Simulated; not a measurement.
# C4H8 (cyclobutane) at HF/STO-3G

What is the electronic atomisation energy of C4H8 (cyclobutane) at HF/STO-3G? 

The results are computed with an electronic-structure code.

36 further runs of the same task are left out: 2 that didn't finish, 34 set aside as unsound or not needed.

**1. The molecule**

C4H8 has 12 atoms, charge 0, and is taken as a singlet. As SMILES, `C1CCC1`. The shape is that of a PBE0-D4/def2-TZVP optimisation.

Bond lengths: C1–C2 1.541 Å, C2–C3 1.541 Å, C1–C4 1.541 Å, C3–C4 1.541 Å, C1–H5 1.093 Å, C1–H6 1.091 Å, C2–H7 1.093 Å, C2–H8 1.091 Å, C3–H9 1.093 Å, C3–H10 1.091 Å, C4–H11 1.093 Å, C4–H12 1.091 Å. Some angles: C1–C2–C3 88.3°, C2–C1–C4 88.3°, C2–C3–C4 88.3°, C1–C4–C3 88.3°, C1–C2–H7 111.3°, C1–C2–H8 118.1°, C3–C2–H7 111.3°, C3–C2–H8 118.1°, C2–C1–H5 111.3°, C2–C1–H6 118.1°.

**2. The energy at HF/STO-3G**

Input file job.yaml:

```yaml
basis:
  gaussian:
    orbitals: STO-3G
crystal:
  periodic: [false, false, false]
  atoms:
    - symbol: C
      position_ang: [-0.915600, 0.295800, -0.476200]
    - symbol: C
      position_ang: [-0.357100, 0.346000, 0.959200]
    - symbol: C
      position_ang: [1.013600, -0.070500, 0.391400]
    - symbol: C
      position_ang: [0.284800, -0.589700, -0.863200]
    - symbol: H
      position_ang: [-0.858100, 1.274600, -0.958400]
    - symbol: H
      position_ang: [-1.919500, -0.105500, -0.623800]
    - symbol: H
      position_ang: [-0.786200, -0.444600, 1.579500]
    - symbol: H
      position_ang: [-0.423100, 1.289100, 1.504200]
    - symbol: H
      position_ang: [1.628700, 0.802300, 0.160000]
    - symbol: H
      position_ang: [1.615300, -0.776700, 0.966000]
    - symbol: H
      position_ang: [0.041300, -1.650700, -0.769700]
    - symbol: H
      position_ang: [0.753100, -0.425300, -1.835000]
accuracy: high
hamiltonian:
  xc: hf
output: {orbitals: {seedname: orbitals}}
```

Run with:

```bash
dft run job.yaml --threads 1 --pin off --max-ram 3480MiB --events-out events.jsonl --progress --plain --runs-dir runs
```

The program printed:

```text
Warning: RAYON_NUM_THREADS=1 ignored (pool sized by the plan → 1); use --threads N
Functional definition: HF
  name "HF"
  exchange = exact_x
  correlation = 0
596 factors; integrals over basis functions are off by at most 3.4e-9 eV
mean field evaluation 1: about -4196.9921 eV, gradient 1.3e1 eV
mean field evaluation 2: about -4197.2518 eV, gradient 1.3e1 eV
mean field evaluation 4: about -4197.9466 eV, gradient 4.2e-1 eV
mean field evaluation 8: about -4197.9465 eV, gradient 5.4e-5 eV
mean field -4197.94654150 eV, -154.2716899297 hartree, gradient 2.6e-8 eV, S^2 0.000000; 0 other end points of the search recorded, 0 dependent functions left out
reference -4197.94654150 eV, -154.2716899297 hartree; 16, 16 occupied and 12, 12 virtual orbitals, 596 factors
Total energy: -4197.94654150 eV, -154.2716899297 hartree
```

It took 0.34 s on 1 thread of Intel Xeon Platinum 8488C (Sapphire Rapids), shared host.

**3. The C atom at the same level**

Input file in.yaml:

```yaml
basis:
  gaussian:
    orbitals: STO-3G
crystal:
  periodic: [false, false, false]
  atoms:
    - {symbol: C, position_ang: [0.000000, 0.000000, 0.000000]}
magnetization:
  spin_polarized: true
  initial_magnetization: 2
hamiltonian:
  xc: hf
accuracy: high
```

Run the same way, it converges to -37.19839 Eh (log not shown).

**4. The H atom, same level**

Input file run.yaml:

```yaml
crystal:
  periodic: [false, false, false]
  atoms:
    - {symbol: H, position_ang: [0.000000, 0.000000, 0.000000]}
basis:
  gaussian: {orbitals: STO-3G}
magnetization: {spin_polarized: true, initial_magnetization: 1}
hamiltonian: {xc: hf}
accuracy: high
```

Run the same way, it converges to -0.46658 Eh (log not shown).

**5. Results**

At HF/STO-3G:

```
                     quantity          value
       molecule: total energy  -154.27169 Eh
        molecule: HOMO energy      -10.83 eV
        molecule: LUMO energy       15.17 eV
      molecule: HOMO–LUMO gap       25.99 eV
         C atom: total energy   -37.19839 Eh
                 C atom: ⟨S²⟩          2.000
         H atom: total energy    -0.46658 Eh
                 H atom: ⟨S²⟩          0.750
electronic atomisation energy      47.497 eV
```

Taking the molecule apart into free atoms costs 47.50 eV (1095 kcal/mol), before zero-point energy and without spin-orbit coupling. Hartree–Fock lacks the correlation of the bonding pairs, which as a rule makes this value much too low; in minimal bases other errors can mask that. In a minimal basis such a difference can be off by several eV, whatever the method.
